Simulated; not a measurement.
# IrRh5: properties of a relaxed candidate

Aim: for this structure of IrRh5, compute bands, density of states and charges, tighten the relaxation, test it by its phonons and see how the gap depends on the functional.

Method: DFT PBE, scalar-relativistic, plane waves, PAW, unless a step names another level.

3 further runs of the same task are left out: 1 that didn't finish, 2 set aside as unsound or not needed.

**1. The system as given**

It takes space group P-62m (No. 189, hexagonal). The conventional cell has a = 4.722 Å, b = 4.722 Å, c = 4.401 Å, α = 90.00°, β = 90.00°, γ = 120.00°. Around Ir (site symmetry -62m) lie 12 Rh at 2.70 to 2.73 Å. Rh (site symmetry -6) is surrounded by 9 Rh at 2.71 to 2.73 Å and 3 Ir at 2.73 Å. Rh (site symmetry m2m) has 2 Ir at 2.70 Å and 10 Rh at 2.71 to 2.74 Å as nearest neighbours.

As a file:

```
CELL_PARAMETERS angstrom
4.72179 0.00000 0.00000
-2.36089 4.08919 0.00000
0.00000 0.00000 4.40082
ATOMIC_POSITIONS crystal
Ir 0.00000 0.00000 0.00000
Rh 0.66667 0.33333 0.00000
Rh 0.33333 0.66667 0.00000
Rh 0.33080 0.00000 0.50000
Rh 0.00000 0.33080 0.50000
Rh 0.66920 0.66920 0.50000
```

It is the end of an earlier relaxation with the same method, from a generated guess; it needn't be the stable form of this composition. At a tolerance of 0.05 Å it has space group P-62m (No. 189); it has 14.16 Å³/atom, an uncorrected energy of +0.03 eV/atom over the elements.

**2. Electronic structure at the relaxed geometry**

The input, input.yaml:

```yaml
crystal:
  lattice:
    - [4.7217882067, 0.0, 0.0]
    - [-2.3608941034, 4.0891885383, 0.0]
    - [0.0, 0.0, 4.400820785]
  atoms:
    - { symbol: Ir, position: [0.0, 0.0, 0.0] }
    - { symbol: Rh, position: [0.6666666667, 0.3333333333, 0.0] }
    - { symbol: Rh, position: [0.3333333333, 0.6666666667, 0.0] }
    - { symbol: Rh, position: [0.3308042077, 0.0, 0.5] }
    - { symbol: Rh, position: [0.0, 0.3308042077, 0.5] }
    - { symbol: Rh, position: [0.6691957923, 0.6691957923, 0.5] }
basis:
  ecutwfc: 420
kpoints:
  mp_grid: { grid: [12, 12, 8] }
  band_path:
    path:
      - [[0.0, 0.0, 0.0], [0.5, 0.0, 0.0], [0.33333333, 0.33333333, 0.0], [0.0, 0.0, 0.0], [0.0, 0.0, 0.5], [0.5, 0.0, 0.5], [0.33333333, 0.33333333, 0.5], [0.0, 0.0, 0.5]]
      - [[0.5, 0.0, 0.5], [0.5, 0.0, 0.0]]
      - [[0.33333333, 0.33333333, 0.5], [0.33333333, 0.33333333, 0.0]]
    npoints: 14
hamiltonian:
  xc: pbe
scf:
  occupations: { method: gaussian, width: 0.1 }
  n_extra_bands: 15
output:
  forces: true
  stress: true
  eigenvalues: true
  populations: true
  dos: { projected: true, de: 0.02, nscf_kmesh: { grid: [15, 15, 10] } }
  bader: true
  write_density: true
  write_potential: true
  elf: true
  volumetric_format: npy
```

Started as:

```console
$ dft run input.yaml --threads 1 --pin off --max-ram 2560MiB --backend cpu --events-out ev --progress --plain --runs-dir out
```

Log:

```text
Warning: RAYON_NUM_THREADS=1 ignored (pool sized by the plan → 1); use --threads N
scf.n_extra_bands = 15 over 51 filled bands (N_el = 102.0): the run solves 66 bands
Engine: dft, x86_64-unknown-linux-gnu
Pseudopotentials: kind: paw
Pseudopotential: Ir, paw, valence charge 17, recommended cutoff 420 eV (normal), Ir.paw
Pseudopotential: Rh, paw, valence charge 17, recommended cutoff 420 eV (normal), Rh.paw
Functional definition: PBE
  parameter kappa = 0.804
  parameter beta = 0.06672455060314922
  exchange = pbe_x(kappa = kappa, mu = beta*pi^2/3)
  correlation = pbe_c(beta = beta)
Crystal: 6 atoms, lattice volume = 84.972 Å³
Basis set: ecut = 420 eV, 1665 PW (Γ), exchange–correlation on 64×64×60 points (8 copies of the dense FFT grid, shifted against one another)
Bands: 66, of which v1, the nominal top of the filled ones, is band 51 counted from 1 (50 counted from 0)
Symmetry: 12 space group operations
Space group: P-62m (ITA 189), of the structure as read, at distance tolerance 4.4e-5 Å
k-points: 95 of 1152 (time reversal used)
Non-local potential: Ir, projectors of the file, l = 0: 3, l = 1: 2, l = 2: 2, l = 3: 1
Non-local potential: Rh, projectors of the file, l = 0: 3, l = 1: 2, l = 2: 2, l = 3: 1
PAW form: soft (Blöchl's): semilocal exchange-correlation on the pseudo side does not see the compensation charge
PAW one-centre angular grid: Ir, 590 points (default); XC on 64 Gauss nodes
PAW one-centre angular grid: Rh, 590 points (default); XC on 64 Gauss nodes
Initial density: superposition of atomic densities (neutral atoms: chi_scale 0, normalization atom), corrected by the library's trained network
Initial wavefunctions: pseudopotential atomic-orbital guess
Functional: x = pbe(κ = 0.804, μ = 0.2195149727645171), c = pbe(β = 0.06672455060314922)
SCF iter   1: F=—  HF=-43949.596335 eV  |F-HF|=—  |Δ(HF+E_count)|=         —  Δρ=7.75e-3  dr2=1.54e-2  ethr=1.77e-3  ⟨swp⟩=5.3  Hψ=20196  notcnv=0  defer=182
preconditioner: auto → Kerker (q_TF=auto, 2.813 Å⁻¹)  [metal: Δε(μ)=0.003 eV  Ē_g=8.883 eV  σ=0.100 eV  W_gap=0.01  n_scr=26 (ndim 8)  ℏωp=29.6 eV  f_vac=0.000  D(μ)=10.22/eV (n_scr^D=150)]
SCF iter   2: F=—  HF=-43949.604220 eV  |F-HF|=—  |Δ(HF+E_count)|=   7.89e-3  Δρ=4.37e-3  dr2=5.70e-3  ethr=1.51e-5  ⟨swp⟩=1.9  Hψ=9175  notcnv=0  defer=219
SCF iter   3: F=—  HF=-43949.606206 eV  |F-HF|=—  |Δ(HF+E_count)|=   1.99e-3  Δρ=4.80e-4  dr2=1.65e-4  ethr=5.59e-6  ⟨swp⟩=2.1  Hψ=7719  notcnv=0  defer=219
SCF iter   4: F=—  HF=-43949.606210 eV  |F-HF|=—  |Δ(HF+E_count)|=   4.15e-6  Δρ=1.44e-4  dr2=2.21e-5  ethr=1.62e-7  ⟨swp⟩=2.5  Hψ=8707  notcnv=0  defer=219
SCF iter   5: F=—  HF=-43949.606159 eV  |F-HF|=—  |Δ(HF+E_count)|=   5.14e-5  Δρ=3.26e-5  dr2=1.29e-6  ethr=2.17e-8  ⟨swp⟩=2.1  Hψ=9795  notcnv=0  defer=219
SCF iter   6: F=-43949.606159 eV  HF=-43949.606159 eV  |F-HF|=3.48e-9  |Δ(HF+E_count)|=   2.02e-7  Δρ=8.10e-6  dr2=3.59e-8  ethr=9.80e-11  ⟨swp⟩=11.6  Hψ=42343  notcnv=0
SCF 1 converged in 6 iterations: F = -43949.606159 eV  dr2 = 3.59e-8
NSCF: frozen V_eff on 129 k-points
NSCF: frozen V_eff on 162 k-points
SCF converged after 6 iterations
Free energy (F): -43949.606159 eV
Harris-Foulkes:  -43949.606159 eV  (|F-HF|=3.48e-9)
Internal energy: -43949.555065 eV  (E = F + TS)
E sigma→0 (E₀):  -43949.580612 eV
Entropy (-TS):   -0.051094 eV (-8.516 meV/atom)
Fermi energy:    22.353199 eV
--- Per-component energies (eV) ---
  E_band       = -569.535657
  E_kinetic    = 3486.124816
  E_local      = -9066.307273  (includes V_loc(G=0)·N_el)
  E_nonlocal   = 1845.688573
  E_hartree    = 3221.678476
  E_xc         = -1376.326637
  E_vxc        = -1691.419970  (∫ρ·V_xc dr)
  E_paw        = -27157.715139  (= ΣΔE_a)
  E_vpaw       = -1586.980178  (= ΣTr[D̂ρ^β])
  E_aug_tail   = 0.004411  (compensation charges beyond the density's cutoff)
  E_ewald      = -14902.702292
  E_smearing   = -0.051094  (= −TS)
  E_closure    = 0.000000  (closes the sum)
  Σ components = -43949.606159   (vs F -43949.606159, Δ=0.00e0)
--- Forces (eV/Å), atoms counted from 1 ---
  atom   1  Ir    -0.00000000    -0.00000000     0.00000000
  atom   2  Rh    -0.00000000    -0.00000000     0.00000000
  atom   3  Rh    -0.00000000    -0.00000000     0.00000000
  atom   4  Rh    -0.00459878    -0.00000000     0.00000000
  atom   5  Rh     0.00229939    -0.00398266     0.00000000
  atom   6  Rh     0.00229939     0.00398266     0.00000000
  max |Σ_I F_I| component: 1.65e-17 eV/Å
--- Stress (GPa, compression-positive) ---
       -0.046355      -0.000000      -0.000000
       -0.000000      -0.046355      -0.000000
       -0.000000      -0.000000      -0.019998
  P = ⅓ Tr σ = -0.0376 GPa (-0.376 kbar)
--- Band table (eV; the first three rows and the last of 95) ---
  k-point 0: bands = ["-70.2790", "-56.5539", "-56.4609", "-56.4567", "-56.4567", "-56.4400", "-27.1746", "-27.1329", "-27.1329", "-24.6735", "-24.5442", "-24.5442", "-24.4951", "-24.4466", "-24.4009", "-24.4009", "-24.3789", "-24.3789", "-24.3238", "-24.2434", "-24.2434", "-24.1287", "-24.1118", "-24.1118", "13.8413", "16.0473", "16.7726", "16.7726", "17.6628", "17.7297", "17.7297", "17.9752", "18.3076", "18.3076", "18.9729", "18.9910", "18.9910", "19.1762", "19.2559", "19.3012", "19.3012", "19.8346", "19.8346", "20.4199", "20.4199", "20.5283", "20.5283", "22.2212", "22.2365", "22.2365", "22.3924", "22.4101", "22.4101", "22.6436", "22.6436", "22.8673", "27.6745", "28.3454", "28.3454", "28.5771", "28.8062", "28.8062", "30.7144", "35.2194", "35.2194", "36.3037"]
  k-point 1: bands = ["-70.2790", "-56.5511", "-56.4638", "-56.4567", "-56.4567", "-56.4400", "-27.1737", "-27.1335", "-27.1335", "-24.6621", "-24.5470", "-24.5470", "-24.4889", "-24.4813", "-24.4312", "-24.4312", "-24.3485", "-24.3485", "-24.2886", "-24.2379", "-24.2379", "-24.1484", "-24.1137", "-24.1137", "13.9963", "16.0881", "16.8710", "16.8710", "17.5842", "17.6917", "17.6917", "17.9313", "18.3122", "18.3122", "18.9917", "18.9917", "19.0119", "19.1916", "19.1924", "19.2430", "19.2430", "19.7604", "19.7604", "20.4946", "20.4946", "20.5958", "20.5958", "22.1966", "22.1966", "22.2541", "22.2611", "22.3074", "22.3074", "22.4668", "22.5335", "22.5335", "27.8541", "28.6082", "28.6082", "28.6789", "28.9905", "28.9905", "31.4493", "34.6305", "34.7372", "34.7372"]
  k-point 2: bands = ["-70.2790", "-56.5433", "-56.4716", "-56.4567", "-56.4567", "-56.4400", "-27.1715", "-27.1348", "-27.1348", "-24.6289", "-24.5564", "-24.5564", "-24.5346", "-24.4744", "-24.4564", "-24.4564", "-24.3247", "-24.3247", "-24.2339", "-24.2203", "-24.2203", "-24.2010", "-24.1185", "-24.1185", "14.4325", "16.1826", "17.1388", "17.1388", "17.4097", "17.6102", "17.6102", "17.8294", "18.3138", "18.3138", "18.9901", "18.9901", "19.0377", "19.0948", "19.1729", "19.1729", "19.2301", "19.5785", "19.5785", "20.4169", "20.4169", "20.9966", "20.9966", "21.0017", "21.5782", "21.5782", "22.3479", "22.3640", "22.3640", "22.4761", "22.4761", "22.5991", "28.2888", "28.9765", "29.0294", "29.0294", "29.7033", "29.7033", "32.8186", "33.4716", "33.7070", "33.8358"]
  k-point 94: bands = ["-70.2789", "-56.4829", "-56.4792", "-56.4792", "-56.4638", "-56.4638", "-27.1685", "-27.1347", "-27.1347", "-24.6217", "-24.5911", "-24.5911", "-24.5007", "-24.4829", "-24.4829", "-24.2829", "-24.2631", "-24.2631", "-24.2411", "-24.2411", "-24.2204", "-24.2204", "-24.2202", "-24.2057", "16.0546", "16.5765", "16.5765", "16.5810", "16.5810", "16.7280", "17.6132", "17.8856", "17.8856", "17.9279", "17.9424", "17.9424", "20.3008", "20.4938", "20.4938", "20.5149", "20.5631", "20.5631", "20.5636", "20.5680", "20.5680", "20.6092", "20.6612", "20.6612", "22.1556", "22.2047", "22.2047", "22.2430", "22.3735", "22.3735", "23.3031", "23.4106", "23.4856", "23.4856", "23.7332", "23.7332", "33.8738", "34.5757", "34.7595", "34.7595", "34.7992", "34.7992"]
--- Löwdin populations: 6 sites ---
  site symbol       q [e]
     0     Ir     16.6729
     1     Rh     16.9376
     2     Rh     16.9376
     3     Rh     16.9148
     4     Rh     16.9148
     5     Rh     16.9148
  spilling = 0.006936 (of n_electrons = 102.000000)
--- Bader charges: 6 sites ---
  site symbol  charge [e]  shift [e]
     0     Ir     -0.1373     0.0006
     1     Rh      0.0253     0.0001
     2     Rh      0.0252     0.0001
     3     Rh      0.0289     0.0001
     4     Rh      0.0289     0.0001
     5     Rh      0.0289     0.0001
  estimated error of the sums over rays = 6.3e-4 e
```

Run time: 2.5 min. Hardware: 1 thread of Intel Xeon Platinum 8488C (Sapphire Rapids), shared host; peak memory 0.87 GiB.

Per atom:

```tsv
atom	Löwdin electrons	Bader charge (e)	Bader volume (Å³)
Ir1	16.67	-0.14	15.6
Rh2	16.94	+0.03	13.8
Rh3	16.94	+0.03	13.8
Rh4	16.91	+0.03	13.9
Rh5	16.91	+0.03	13.9
Rh6	16.91	+0.03	13.9
```

The Löwdin counts miss 0.71 of the 102 electrons, which the atomic orbitals do not span, so they are no charges.

bands.tsv at the labelled points (eV, zero at the Fermi level; the bands nearest the Fermi level):

| point | band 48 | band 49 | band 50 | band 51 | band 52 | band 53 | band 54 | band 55 |
| --- | --- | --- | --- | --- | --- | --- | --- | --- |
| Γ | -0.13 | -0.12 | -0.12 | 0.04 | 0.06 | 0.06 | 0.29 | 0.29 |
| M | -0.89 | -0.84 | -0.23 | -0.11 | 0.31 | 0.39 | 0.49 | 0.66 |
| K | -0.63 | -0.35 | -0.35 | -0.34 | -0.34 | -0.17 | -0.17 | 0.47 |
| Γ | -0.13 | -0.12 | -0.12 | 0.04 | 0.06 | 0.06 | 0.29 | 0.29 |
| A | -1.85 | -0.50 | -0.50 | -0.39 | -0.39 | 0.10 | 0.20 | 0.20 |
| L | -0.35 | -0.07 | 0.01 | 0.04 | 0.21 | 0.51 | 0.71 | 0.75 |
| H | -1.69 | -0.20 | -0.15 | -0.15 | -0.11 | 0.02 | 0.02 | 0.95 |
| A | -1.85 | -0.50 | -0.50 | -0.39 | -0.39 | 0.10 | 0.20 | 0.20 |
| L | -0.35 | -0.07 | 0.01 | 0.04 | 0.21 | 0.51 | 0.71 | 0.75 |
| M | -0.89 | -0.84 | -0.23 | -0.11 | 0.31 | 0.39 | 0.49 | 0.66 |
| H | -1.69 | -0.20 | -0.15 | -0.15 | -0.11 | 0.02 | 0.02 | 0.95 |
| K | -0.63 | -0.35 | -0.35 | -0.34 | -0.34 | -0.17 | -0.17 | 0.47 |

States per cell in windows of 1 eV, from dos.tsv and pdos.tsv (zero at the Fermi level):

| from | to | total | Ir 5d | Rh 5s | Rh 4d |
| --- | --- | --- | --- | --- | --- |
| -8 | -7 | 0.54 | 0.00 | 0.36 | 0.03 |
| -7 | -6 | 2.38 | 0.26 | 0.56 | 1.13 |
| -6 | -5 | 8.75 | 1.80 | 1.11 | 5.65 |
| -5 | -4 | 8.58 | 1.41 | 0.47 | 6.50 |
| -4 | -3 | 8.84 | 1.21 | 0.34 | 7.10 |
| -3 | -2 | 10.87 | 1.31 | 0.41 | 8.85 |
| -2 | -1 | 7.00 | 0.84 | 0.27 | 5.64 |
| -1 | 0 | 6.97 | 0.92 | 0.16 | 5.74 |
| 0 | 1 | 9.29 | 1.67 | 0.30 | 7.17 |
| 1 | 2 | 1.51 | 0.17 | 0.43 | 0.64 |
| 2 | 3 | 1.56 | 0.12 | 0.56 | 0.45 |
| 3 | 4 | 1.43 | 0.07 | 0.52 | 0.28 |
| 4 | 5 | 1.33 | 0.04 | 0.43 | 0.17 |
| 5 | 6 | 1.36 | 0.03 | 0.41 | 0.12 |

A further 48 or so states lie below the table's range.

Density in a lattice plane of the grid's cell (edges 4.72 and 4.72 Å, at 0.000 of the third edge), which holds Ir and Rh.

Ten even steps from ' ' (0.28 e/Å³) to '@' (14.44 e/Å³):
```
**++--..                                ::==++**
==--..                                  ::--==++
::..              ......                ..::--::
              ..::--==--..                ....  
            ::==**##**==::                      
          ::==##@@@@##==..                      
        ..--**@@@@%%++::                        
        ::==**%%##++--..                        
        ::--==++==::..                          
        ....::....              ....::....      
                            ..::==++==--::      
                          ..--++##%%**==::      
                          ::++%%@@@@**--..      
                        ..==##@@@@##==::        
                        ::==**##**==::          
    ....                ..--==----..            
::::--::..                ......              ..
==++==--::                                  ..--
****++==::                                ..--++
****++--..                              ..--++**
```
Columns run along the first of these edges and rows up along the second, over one cell in 24 and 20 even steps from the bottom left corner. Atoms in the plane (fractional): Ir at (0.00, 0.00), Rh at (0.67, 0.33), Rh at (0.33, 0.67).

ELF in the same plane.

Ten even steps from '0' (0.21) to '9' (0.77):
```
478621110000000011136874
775311100011100011136877
642111013455310121135777
211210257887530011113443
111003689998630011011111
110026999998510011111111
100158999997300001111111
000268999974100000000000
000368898631000001222000
000246664200000246664200
000012220000013689986300
000000000000147999986200
011111111100379999985100
111111111002589999962001
111111111003689998630011
234432112103578875201111
677753111001345431011124
778863111000111100111357
447863111000000001112687
147751111000000111125874
```
Columns run along the first of these edges and rows up along the second, over one cell in 24 and 20 even steps from the bottom left corner. Atoms in the plane (fractional): Ir at (0.00, 0.00), Rh at (0.67, 0.33), Rh at (0.33, 0.67).

Both are smooth fields of the valence electrons: close to the nuclei they are not physical.

**3. Changed: xc lda, dr2_threshold 1.0e-06, ecutwfc left out**

The input, input.yaml:

```yaml
crystal:
  lattice:
    - [4.7217882067, 0.0, 0.0]
    - [-2.3608941034, 4.0891885383, 0.0]
    - [0.0, 0.0, 4.400820785]
  atoms:
    - { symbol: Ir, position: [0.0, 0.0, 0.0] }
    - { symbol: Rh, position: [0.6666666667, 0.3333333333, 0.0] }
    - { symbol: Rh, position: [0.3333333333, 0.6666666667, 0.0] }
    - { symbol: Rh, position: [0.3308042077, 0.0, 0.5] }
    - { symbol: Rh, position: [0.0, 0.3308042077, 0.5] }
    - { symbol: Rh, position: [0.6691957923, 0.6691957923, 0.5] }
kpoints:
  mp_grid: { grid: [12, 12, 8] }
hamiltonian:
  xc: lda
scf:
  occupations: { method: gaussian, width: 0.1 }
  convergence: { dr2_threshold: 1.0e-06 }
output:
  forces: true
  eigenvalues: true
  stress: true
```

Started as:

```console
$ dft run input.yaml --threads 1 --pin off --max-ram 2560MiB --backend cpu --events-out ev --progress --plain --runs-dir out
```

Log (excerpt; [...] marks lines left out):

```text
Warning: scf.convergence.dr2_threshold = 1e-6 eV is looser than this run's default, which is 1e-7 eV or tighter. The error in the forces grows as the threshold's square root, so leave the key out unless less accurate forces are enough
Warning: output.stress: scf.convergence.dr2_threshold = 1e-6 eV is looser than the 6e-10 eV advised for a printed stress (1e-10 eV for each atom of the cell: 6). What an SCF threshold leaves in a stress goes as its square root, and in the free energy as the threshold itself, and one [...]
Warning: RAYON_NUM_THREADS=1 ignored (pool sized by the plan → 1); use --threads N
[...]
Pseudopotentials: kind: paw
[...]
Free energy (F): -43056.218310 eV
[...]
E sigma→0 (E₀):  -43056.193024 eV
Entropy (-TS):   -0.050572 eV (-8.429 meV/atom)
Fermi energy:    22.021369 eV
[...]
--- Forces (eV/Å), atoms counted from 1 ---
  atom   1  Ir     0.00000000     0.00000000     0.00000000
  atom   2  Rh    -0.00000000     0.00000000     0.00000000
  atom   3  Rh    -0.00000000     0.00000000     0.00000000
  atom   4  Rh    -0.03629828    -0.00000000     0.00000000
  atom   5  Rh     0.01814914    -0.03143523     0.00000000
  atom   6  Rh     0.01814914     0.03143523     0.00000000
[...]
--- Stress (GPa, compression-positive) ---
      -16.336798      -0.000000      -0.000000
       -0.000000     -16.336798      -0.000000
       -0.000000      -0.000000     -16.637551
  P = ⅓ Tr σ = -16.4370 GPa (-164.370 kbar)
--- Band table (eV; the first three rows and the last of 95) ---
[...]
```

Wall time 25 s (1 thread of Intel Xeon Platinum 8488C (Sapphire Rapids), shared host); peak memory 0.64 GiB.

```tsv
run	ending	energy change	pressure (GPa)	gap (eV)	force (eV/Å)	cycles	time
step 2	converged	-	0.0	0.00	0.00	6	2.5 min
variant	converged	not comparable	-16.4	0.00	0.04	6	25 s
```

Total energies don't compare across a change of functional; the pressure goes from 0.0 to -16.4 GPa and the largest force goes from 0.00 to 0.04 eV/Å. At this fixed cell a lower pressure means that this functional prefers a smaller volume than the reference.

(Part 1 of 3 ends here.)
